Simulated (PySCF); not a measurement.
# SbS: bond curves at several levels of theory, part 2 of 2

PySCF 2.14.0; Sb x2c-TZVPPall, S x2c-TZVPPall; spin-free X2C with a Gaussian nucleus.

**9. B3LYP**

The SCF at the reference distance, 2.211 Å, printed:

```text
******** <class 'pyscf.dft.uks_symm.SymAdaptedUKS'> ********
method = SymAdaptedUKS
initial guess = minao
damping factor = 0
level_shift factor = 0
DIIS = <class 'pyscf.scf.diis.CDIIS'>
diis_start_cycle = 1
diis_space = 10
diis_damp = 0
SCF conv_tol = 1e-09
SCF conv_tol_grad = None
SCF max_cycles = 60
direct_scf = False
max_memory 4200 MB (current use 989 MB)
number electrons alpha = 34  beta = 33
XC library pyscf.dft.libxc version 7.0.0
    S. Lehtola, C. Steigemann, M. J.T. Oliveira, and M. A.L. Marques.,  SoftwareX 7, 1–5 (2018)
XC functionals = B3LYP
    P. J. Stephens, F. J. Devlin, C. F. Chabalowski, and M. J. Frisch.,  J. Phys. Chem. 98, 11623 (1994)
small_rho_cutoff = 0
Set gradient conv threshold to 3.16228e-05
init E= -6880.13448055896
cycle= 1 E= -6880.1355488018  delta_E= -0.00107  |g|= 0.0117  |ddm|= 0.107
cycle= 2 E= -6880.13556425623  delta_E= -1.55e-05  |g|= 0.00891  |ddm|= 0.0208
cycle= 3 E= -6880.13557512079  delta_E= -1.09e-05  |g|= 0.00571  |ddm|= 0.012
cycle= 4 E= -6880.13559239818  delta_E= -1.73e-05  |g|= 0.00224  |ddm|= 0.00787
cycle= 5 E= -6880.13559728275  delta_E= -4.88e-06  |g|= 0.000783  |ddm|= 0.00375
cycle= 6 E= -6880.13559933486  delta_E= -2.05e-06  |g|= 0.000333  |ddm|= 0.00297
cycle= 7 E= -6880.13560056615  delta_E= -1.23e-06  |g|= 0.000205  |ddm|= 0.00349
cycle= 8 E= -6880.13560081492  delta_E= -2.49e-07  |g|= 7.78e-05  |ddm|= 0.00181
cycle= 9 E= -6880.13560084111  delta_E= -2.62e-08  |g|= 2.35e-05  |ddm|= 0.000586
cycle= 10 E= -6880.13560084249  delta_E= -1.38e-09  |g|= 6.77e-06  |ddm|= 0.000118
cycle= 11 E= -6880.13560084258  delta_E= -8.82e-11  |g|= 8.73e-07  |ddm|= 2.6e-05
Extra cycle  E= -6880.13560084256  delta_E= 1.18e-11  |g|= 1.38e-06  |ddm|= 2.76e-06
converged SCF energy = -6880.13560084256  <S^2> = 0.75401231  2S+1 = 2.0040083
```

Re = 2.225 Å, ωe = 491 cm⁻¹, ωexe = 1.42 cm⁻¹, αe = 0.000489 cm⁻¹, Be = 0.1347 cm⁻¹, De = 3.63 eV, μ = -2.39 D. 50 s of CPU time for 12 points, integrals apart.

**10. M06-L**

Log of the SCF at 2.211 Å:

```text
******** <class 'pyscf.dft.uks_symm.SymAdaptedUKS'> ********
method = SymAdaptedUKS
initial guess = minao
damping factor = 0
level_shift factor = 0
DIIS = <class 'pyscf.scf.diis.CDIIS'>
diis_start_cycle = 1
diis_space = 10
diis_damp = 0
SCF conv_tol = 1e-09
SCF conv_tol_grad = None
SCF max_cycles = 60
direct_scf = False
max_memory 4200 MB (current use 990 MB)
number electrons alpha = 34  beta = 33
XC library pyscf.dft.libxc version 7.0.0
    S. Lehtola, C. Steigemann, M. J.T. Oliveira, and M. A.L. Marques.,  SoftwareX 7, 1–5 (2018)
XC functionals = M06L
    Y. Zhao and D. G. Truhlar.,  J. Chem. Phys. 125, 194101 (2006)
    Y. Zhao and D. G. Truhlar.,  J. Chem. Phys. 125, 194101 (2006)
    Y. Zhao and D. G. Truhlar.,  Theor. Chem. Acc. 120, 215 (2008)
small_rho_cutoff = 0
Set gradient conv threshold to 3.16228e-05
init E= -6879.91746075712
cycle= 1 E= -6879.92080943147  delta_E= -0.00335  |g|= 0.0486  |ddm|= 0.243
cycle= 2 E= -6879.89372429297  delta_E= 0.0271  |g|= 0.192  |ddm|= 0.267
cycle= 3 E= -6879.92240927725  delta_E= -0.0287  |g|= 0.0147  |ddm|= 0.213
cycle= 4 E= -6879.92245831668  delta_E= -4.9e-05  |g|= 0.00298  |ddm|= 0.0125
cycle= 5 E= -6879.92246461579  delta_E= -6.3e-06  |g|= 0.0012  |ddm|= 0.00479
cycle= 6 E= -6879.92246712657  delta_E= -2.51e-06  |g|= 0.000647  |ddm|= 0.00417
cycle= 7 E= -6879.92246812181  delta_E= -9.95e-07  |g|= 0.000209  |ddm|= 0.0028
cycle= 8 E= -6879.9224683292  delta_E= -2.07e-07  |g|= 4.43e-05  |ddm|= 0.00169
cycle= 9 E= -6879.92246833421  delta_E= -5.01e-09  |g|= 3.29e-05  |ddm|= 0.000337
cycle= 10 E= -6879.92246833514  delta_E= -9.37e-10  |g|= 2.03e-06  |ddm|= 5.71e-05
Extra cycle  E= -6879.92246833515  delta_E= -7.28e-12  |g|= 2.03e-06  |ddm|= 7.71e-06
converged SCF energy = -6879.92246833515  <S^2> = 0.75234761  2S+1 = 2.0023462
```

Re = 2.219 Å, ωe = 501 cm⁻¹, ωexe = 1.32 cm⁻¹, αe = 0.000479 cm⁻¹, Be = 0.1353 cm⁻¹, De = 4.12 eV, μ = -2.42 D. 96 s of CPU time for 12 points, integrals apart.

**11. BLYP (GGA)**

Log of the SCF at 2.211 Å:

```text
******** <class 'pyscf.dft.uks_symm.SymAdaptedUKS'> ********
method = SymAdaptedUKS
initial guess = minao
damping factor = 0
level_shift factor = 0
DIIS = <class 'pyscf.scf.diis.CDIIS'>
diis_start_cycle = 1
diis_space = 10
diis_damp = 0
SCF conv_tol = 1e-09
SCF conv_tol_grad = None
SCF max_cycles = 60
direct_scf = False
max_memory 4200 MB (current use 990 MB)
number electrons alpha = 34  beta = 33
XC library pyscf.dft.libxc version 7.0.0
    S. Lehtola, C. Steigemann, M. J.T. Oliveira, and M. A.L. Marques.,  SoftwareX 7, 1–5 (2018)
XC functionals = BLYP
    A. D. Becke.,  Phys. Rev. A 38, 3098 (1988)
    C. Lee, W. Yang, and R. G. Parr.,  Phys. Rev. B 37, 785 (1988)
    B. Miehlich, A. Savin, H. Stoll, and H. Preuss.,  Chem. Phys. Lett. 157, 200 (1989)
small_rho_cutoff = 0
Set gradient conv threshold to 3.16228e-05
init E= -6880.26150348084
cycle= 1 E= -6880.26468844351  delta_E= -0.00318  |g|= 0.0446  |ddm|= 0.203
cycle= 2 E= -6880.24004815145  delta_E= 0.0246  |g|= 0.182  |ddm|= 0.26
cycle= 3 E= -6880.26610967743  delta_E= -0.0261  |g|= 0.0172  |ddm|= 0.195
cycle= 4 E= -6880.26623932148  delta_E= -0.00013  |g|= 0.00397  |ddm|= 0.0176
cycle= 5 E= -6880.2662451719  delta_E= -5.85e-06  |g|= 0.00186  |ddm|= 0.0067
cycle= 6 E= -6880.26624840138  delta_E= -3.23e-06  |g|= 0.000331  |ddm|= 0.00252
cycle= 7 E= -6880.26624862002  delta_E= -2.19e-07  |g|= 0.000206  |ddm|= 0.00123
cycle= 8 E= -6880.26624868172  delta_E= -6.17e-08  |g|= 7.27e-05  |ddm|= 0.000797
cycle= 9 E= -6880.2662486867  delta_E= -4.98e-09  |g|= 1.21e-05  |ddm|= 0.000139
cycle= 10 E= -6880.26624868678  delta_E= -8e-11  |g|= 2.28e-06  |ddm|= 1.33e-05
Extra cycle  E= -6880.26624868675  delta_E= 3.46e-11  |g|= 6.71e-06  |ddm|= 8.73e-06
converged SCF energy = -6880.26624868675  <S^2> = 0.7520553  2S+1 = 2.0020542
```

Re = 2.256 Å, ωe = 458 cm⁻¹, ωexe = 1.31 cm⁻¹, αe = 0.000506 cm⁻¹, Be = 0.1310 cm⁻¹, De = 3.92 eV, μ = -2.25 D.

**12. ωB97M-V (range-separated hybrid)**

Log of the SCF at 2.211 Å:

```text
******** <class 'pyscf.dft.uks_symm.SymAdaptedUKS'> ********
method = SymAdaptedUKS
initial guess = minao
damping factor = 0
level_shift factor = 0
DIIS = <class 'pyscf.scf.diis.CDIIS'>
diis_start_cycle = 1
diis_space = 10
diis_damp = 0
SCF conv_tol = 1e-09
SCF conv_tol_grad = None
SCF max_cycles = 60
direct_scf = False
max_memory 4200 MB (current use 990 MB)
number electrons alpha = 34  beta = 33
XC library pyscf.dft.libxc version 7.0.0
    S. Lehtola, C. Steigemann, M. J.T. Oliveira, and M. A.L. Marques.,  SoftwareX 7, 1–5 (2018)
XC functionals = WB97M_V
    N. Mardirossian and M. Head-Gordon.,  J. Chem. Phys. 144, 214110 (2016)
** Following is NLC and NLC Grids **
NLC functional = WB97M_V
small_rho_cutoff = 0
Set gradient conv threshold to 3.16228e-05
init E= -6879.57345802932
cycle= 1 E= -6879.57511533616  delta_E= -0.00166  |g|= 0.0134  |ddm|= 0.135
cycle= 2 E= -6879.57518158168  delta_E= -6.62e-05  |g|= 0.0115  |ddm|= 0.0339
cycle= 3 E= -6879.57523425414  delta_E= -5.27e-05  |g|= 0.003  |ddm|= 0.013
cycle= 4 E= -6879.57524422605  delta_E= -9.97e-06  |g|= 0.0014  |ddm|= 0.00633
cycle= 5 E= -6879.57524816417  delta_E= -3.94e-06  |g|= 0.000717  |ddm|= 0.00326
cycle= 6 E= -6879.57525077413  delta_E= -2.61e-06  |g|= 0.000399  |ddm|= 0.00305
cycle= 7 E= -6879.5752522392  delta_E= -1.47e-06  |g|= 0.000262  |ddm|= 0.00265
cycle= 8 E= -6879.57525281919  delta_E= -5.8e-07  |g|= 0.000179  |ddm|= 0.00159
cycle= 9 E= -6879.57525324911  delta_E= -4.3e-07  |g|= 0.000118  |ddm|= 0.00173
cycle= 10 E= -6879.57525346121  delta_E= -2.12e-07  |g|= 6.71e-05  |ddm|= 0.00147
cycle= 11 E= -6879.57525352059  delta_E= -5.94e-08  |g|= 2.47e-05  |ddm|= 0.000865
cycle= 12 E= -6879.57525352813  delta_E= -7.54e-09  |g|= 4.97e-06  |ddm|= 0.000365
cycle= 13 E= -6879.57525352824  delta_E= -1.04e-10  |g|= 9.93e-07  |ddm|= 3.83e-05
Extra cycle  E= -6879.57525352823  delta_E= 4.55e-12  |g|= 6.32e-07  |ddm|= 3.2e-06
converged SCF energy = -6879.57525352823  <S^2> = 0.75530704  2S+1 = 2.0053
```

No constants are quoted: the points don't follow one smooth fit. 4.6 min of CPU time for 12 points, integrals apart.

**13. UHF (mean field)**

Output of the SCF at 2.211 Å:

```text
******** <class 'pyscf.scf.uhf_symm.SymAdaptedUHF'> ********
method = SymAdaptedUHF
initial guess = minao
damping factor = 0
level_shift factor = 0
DIIS = <class 'pyscf.scf.diis.CDIIS'>
diis_start_cycle = 1
diis_space = 10
diis_damp = 0
SCF conv_tol = 1e-09
SCF conv_tol_grad = None
SCF max_cycles = 60
direct_scf = False
max_memory 4200 MB (current use 1114 MB)
number electrons alpha = 34  beta = 33
Overwritten attributes  get_jk get_occ get_hcore get_k get_j  of <class 'pyscf.scf.uhf_symm.SymAdaptedUHF'>
<class 'pyscf.scf.uhf_symm.SymAdaptedUHF'> does not have attributes  refdm
Set gradient conv threshold to 3.16228e-05
init E= -6876.54915864346
cycle= 1 E= -6876.56709135461  delta_E= -0.0179  |g|= 0.0396  |ddm|= 0.249
cycle= 2 E= -6876.56822611239  delta_E= -0.00113  |g|= 0.016  |ddm|= 0.0637
cycle= 3 E= -6876.56853561811  delta_E= -0.00031  |g|= 0.0118  |ddm|= 0.034
cycle= 4 E= -6876.5687194915  delta_E= -0.000184  |g|= 0.00575  |ddm|= 0.0193
cycle= 5 E= -6876.56888754492  delta_E= -0.000168  |g|= 0.00543  |ddm|= 0.0181
cycle= 6 E= -6876.56899125373  delta_E= -0.000104  |g|= 0.00557  |ddm|= 0.0105
cycle= 7 E= -6876.56879557712  delta_E= 0.000196  |g|= 0.00517  |ddm|= 0.0203
cycle= 8 E= -6876.56826921557  delta_E= 0.000526  |g|= 0.00378  |ddm|= 0.0737
cycle= 9 E= -6876.56808651979  delta_E= 0.000183  |g|= 0.0029  |ddm|= 0.0491
cycle= 10 E= -6876.56805721377  delta_E= 2.93e-05  |g|= 0.00212  |ddm|= 0.0317
cycle= 11 E= -6876.56808749582  delta_E= -3.03e-05  |g|= 0.00101  |ddm|= 0.027
cycle= 12 E= -6876.56809589868  delta_E= -8.4e-06  |g|= 0.000455  |ddm|= 0.0089
cycle= 13 E= -6876.56809633687  delta_E= -4.38e-07  |g|= 0.000145  |ddm|= 0.00325
cycle= 14 E= -6876.56809636551  delta_E= -2.86e-08  |g|= 9.93e-05  |ddm|= 0.00108
cycle= 15 E= -6876.56809638223  delta_E= -1.67e-08  |g|= 4.23e-05  |ddm|= 0.000387
cycle= 16 E= -6876.56809638609  delta_E= -3.86e-09  |g|= 2.82e-05  |ddm|= 0.000239
cycle= 17 E= -6876.5680963878  delta_E= -1.71e-09  |g|= 1.23e-05  |ddm|= 0.000101
cycle= 18 E= -6876.5680963883  delta_E= -4.96e-10  |g|= 7.09e-06  |ddm|= 8.22e-05
Extra cycle  E= -6876.56809638837  delta_E= -7.09e-11  |g|= 5.27e-06  |ddm|= 1.57e-05
converged SCF energy = -6876.56809638837  <S^2> = 0.78313467  2S+1 = 2.0328646
```

No constants are quoted: the points don't follow one smooth fit.

**14. Adding correlation**

Reference: UHF; core orbitals frozen: 23; virtual orbitals above 20 hartree dropped in coupled cluster: 1. MP2 keeps all virtuals, so it differs from the MP2 energy in the coupled-cluster log.

Log of the coupled-cluster run at 2.211 Å:

```text
******** <class 'pyscf.cc.uccsd.UCCSD'> ********
CC2 = 0
CCSD nocc = (np.int64(11), np.int64(10)), nmo = (78, 78)
frozen orbitals [[0, 1, 2, 3, 4, 5, 6, 7, 8, 9, 10, 11, 12, 13, 14, 15, 16, 17, 18, 19, 20, 21, 22, 101], [0, 1, 2, 3, 4, 5, 6, 7, 8, 9, 10, 11, 12, 13, 14, 15, 16, 17, 18, 19, 20, 21, 22, 101]]
max_cycle = 80
direct = 0
conv_tol = 1e-07
conv_tol_normt = 1e-05
diis_space = 8
diis_start_cycle = 0
diis_start_energy_diff = 1e+09
max_memory 4200 MB (current use 1299 MB)
Init t2, MP2 energy = -0.509232867331388
Init E_corr(UCCSD) = -0.50923286735704
cycle = 1  E_corr(UCCSD) = -0.490861545043075  dE = 0.0183713223  norm(t1,t2) = 0.12877
cycle = 2  E_corr(UCCSD) = -0.508425569846811  dE = -0.0175640248  norm(t1,t2) = 0.0469705
cycle = 3  E_corr(UCCSD) = -0.507609048002618  dE = 0.000816521844  norm(t1,t2) = 0.0395997
cycle = 4  E_corr(UCCSD) = -0.509899104269329  dE = -0.00229005627  norm(t1,t2) = 0.0190171
cycle = 5  E_corr(UCCSD) = -0.510535298318539  dE = -0.000636194049  norm(t1,t2) = 0.00814025
cycle = 6  E_corr(UCCSD) = -0.510085154410461  dE = 0.000450143908  norm(t1,t2) = 0.00447902
cycle = 7  E_corr(UCCSD) = -0.510157538625229  dE = -7.23842148e-05  norm(t1,t2) = 0.00222357
cycle = 8  E_corr(UCCSD) = -0.510276852756098  dE = -0.000119314131  norm(t1,t2) = 0.00115828
cycle = 9  E_corr(UCCSD) = -0.51023540027975  dE = 4.14524763e-05  norm(t1,t2) = 0.000512464
cycle = 10  E_corr(UCCSD) = -0.510235731545301  dE = -3.31265551e-07  norm(t1,t2) = 0.000149163
cycle = 11  E_corr(UCCSD) = -0.510240978960561  dE = -5.24741526e-06  norm(t1,t2) = 7.19601e-05
cycle = 12  E_corr(UCCSD) = -0.510239959244741  dE = 1.01971582e-06  norm(t1,t2) = 3.89316e-05
cycle = 13  E_corr(UCCSD) = -0.510240188087556  dE = -2.28842815e-07  norm(t1,t2) = 2.43185e-05
cycle = 14  E_corr(UCCSD) = -0.510239806754258  dE = 3.81333298e-07  norm(t1,t2) = 1.02807e-05
cycle = 15  E_corr(UCCSD) = -0.510240046201326  dE = -2.39447069e-07  norm(t1,t2) = 4.2614e-06
cycle = 16  E_corr(UCCSD) = -0.51024016567347  dE = -1.19472144e-07  norm(t1,t2) = 1.51285e-06
cycle = 17  E_corr(UCCSD) = -0.510240203782543  dE = -3.81090737e-08  norm(t1,t2) = 6.53234e-07
UCCSD converged
E(UCCSD) = -6877.078336592152  E_corr = -0.5102402037825433
UCCSD(T) correction = -0.0238224851577474
```

Correlation energy (eV) along the bond:

| R (Å) | MP2 | SCS-MP2 | CCSD | CCSD(T) | T1 |
| --- | --- | --- | --- | --- | --- |
| 1.901 | -13.747 | -12.604 | n/a | n/a | n/a |
| 1.990 | -13.752 | -12.623 | -13.765 | -14.330 | 0.018 |
| 2.078 | -13.587 | -12.460 | -13.774 | -14.360 | 0.037 |
| 2.145 | -13.295 | -12.169 | -13.719 | -14.319 | 0.054 |
| 2.211 | -13.858 | -12.751 | -13.884 | -14.533 | 0.028 |
| 2.277 | -13.920 | -12.821 | -13.933 | -14.611 | 0.029 |
| 2.366 | -14.002 | -12.910 | -14.004 | -14.727 | 0.034 |
| 2.476 | -14.104 | -13.022 | -14.105 | -14.890 | 0.041 |
| 2.609 | -14.188 | -13.120 | -14.239 | -15.111 | 0.056 |
| 2.786 | -14.001 | -12.975 | n/a | n/a | n/a |

UHF-MP2: No constants are quoted: the points don't follow one smooth fit.

UHF-SCS-MP2: No constants are quoted: the points don't follow one smooth fit.

UHF-CCSD: No constants are quoted: the points don't follow one smooth fit.

UHF-CCSD(T): No constants are quoted: the points don't follow one smooth fit.

**15. The curves together**

Energy (eV) from each level's lowest point:

| R (Å) | UHF | UHF-MP2 | UHF-SCS-MP2 | UHF-CCSD | UHF-CCSD(T) | LDA | PBE | BLYP | r²SCAN | M06-L | B3LYP | PBE0 | ωB97M-V |
| --- | --- | --- | --- | --- | --- | --- | --- | --- | --- | --- | --- | --- | --- |
| 1.901 | 1.764 | 1.781 | 1.817 | n/a | n/a | 1.721 | 1.946 | 2.113 | 1.844 | 1.901 | 1.906 | 1.754 | 1.691 |
| 1.990 | 0.771 | 0.783 | 0.805 | 0.797 | 0.879 | 0.760 | 0.908 | 1.031 | 0.830 | 0.862 | 0.875 | 0.766 | 0.714 |
| 2.078 | 0.236 | 0.413 | 0.433 | 0.252 | 0.314 | 0.237 | 0.319 | 0.398 | 0.269 | 0.284 | 0.296 | 0.231 | 0.196 |
| 2.145 | 0.000 | 0.469 | 0.488 | 0.071 | 0.120 | 0.052 | 0.091 | 0.138 | 0.066 | 0.072 | 0.079 | 0.046 | 0.027 |
| 2.211 | 0.094 | 0.000 | 0.000 | 0.000 | 0.000 | 0.000 | 0.000 | 0.017 | 0.000 | 0.000 | 0.000 | 0.000 | 0.000 |
| 2.277 | 0.192 | 0.035 | 0.029 | 0.050 | 0.020 | 0.047 | 0.013 | 0.000 | 0.039 | 0.035 | 0.026 | 0.058 | 0.080 |
| 2.366 | 0.448 | 0.210 | 0.195 | 0.234 | 0.159 | 0.223 | 0.147 | 0.096 | 0.207 | 0.202 | 0.180 | 0.249 | 0.306 |
| 2.476 | 0.898 | 0.558 | 0.533 | 0.584 | 0.447 | 0.560 | 0.439 | 0.345 | 0.525 | 0.538 | 0.493 | 0.581 | 0.673 |
| 2.609 | 1.536 | 1.112 | 1.073 | 1.087 | 0.863 | 1.059 | 0.886 | 0.748 | 0.945 | 1.033 | 0.926 | 1.002 | 1.097 |
| 2.786 | 2.447 | 2.210 | 2.130 | n/a | n/a | 1.769 | 1.494 | 1.336 | 1.491 | 1.670 | 1.473 | 1.538 | 1.626 |

The whole job (state search and all levels along the bond) took 18 min on 2 threads of Arm Neoverse V2 (shared host), peak memory 3.6 GiB.

**16. Constants by level of theory**

This closing draws on all 2 parts.

Lowest PBE0 solution found, without spin–orbit coupling: ²Π (doublet), unpaired electrons π ↑. State 2 has its PBE0 minimum 1.43 eV higher. State 3 has its PBE0 minimum 1.76 eV higher, as a spin-mixed determinant (⟨S²⟩ = 1.76), so this is no gap between pure states. The other levels ran on the lowest alone.

| level | Re (Å) | ωe (cm⁻¹) | De (eV) | μ (D) |
| --- | --- | --- | --- | --- |
| LDA | 2.209 | 494 | 4.85 | -2.04 |
| PBE | 2.234 | 478 | 3.99 | -2.22 |
| BLYP | 2.256 | 458 | 3.92 | -2.25 |
| r²SCAN | 2.216 | 500 | 3.64 | -2.27 |
| M06-L | 2.219 | 501 | 4.12 | -2.42 |
| B3LYP | 2.225 | 491 | 3.63 | -2.39 |
| PBE0 | 2.204 | 514 | 3.53 | -2.39 |

De is counted to Sb + S in their ground configurations. A positive dipole means Sb(−)S(+). No constants: UHF (the points don't follow one smooth fit); UHF-MP2 (the points don't follow one smooth fit); UHF-SCS-MP2 (the points don't follow one smooth fit); UHF-CCSD (the points don't follow one smooth fit); UHF-CCSD(T) (the points don't follow one smooth fit); ωB97M-V (the points don't follow one smooth fit).

Time per point (s) on 2 threads of Arm Neoverse V2, shared host (CPU time, shared integrals of 2.4 s apart; correlated levels include their reference); the times are rough: LDA 2.2, PBE 2.5, BLYP 1.7, r²SCAN 8.1, M06-L 8, B3LYP 4.2, PBE0 5.4.

**Reading.** Bond lengths run from 2.204 Å (PBE0) to 2.256 Å (BLYP). Among the levels with a De in the table, it runs from 3.53 eV (PBE0) to 4.85 eV (LDA).

Correlated steps freeze 23 core orbitals. Spin–orbit coupling is left out, which matters for elements this heavy, above all for dissociation energies. T1 is 0.028 near the minimum (highest on the curve 0.056), which may point to more than one leading configuration. At some levels the lowest empty orbital lies below the highest filled one (the two can be of opposite spin). With spin–orbit coupling the term label itself may not hold.
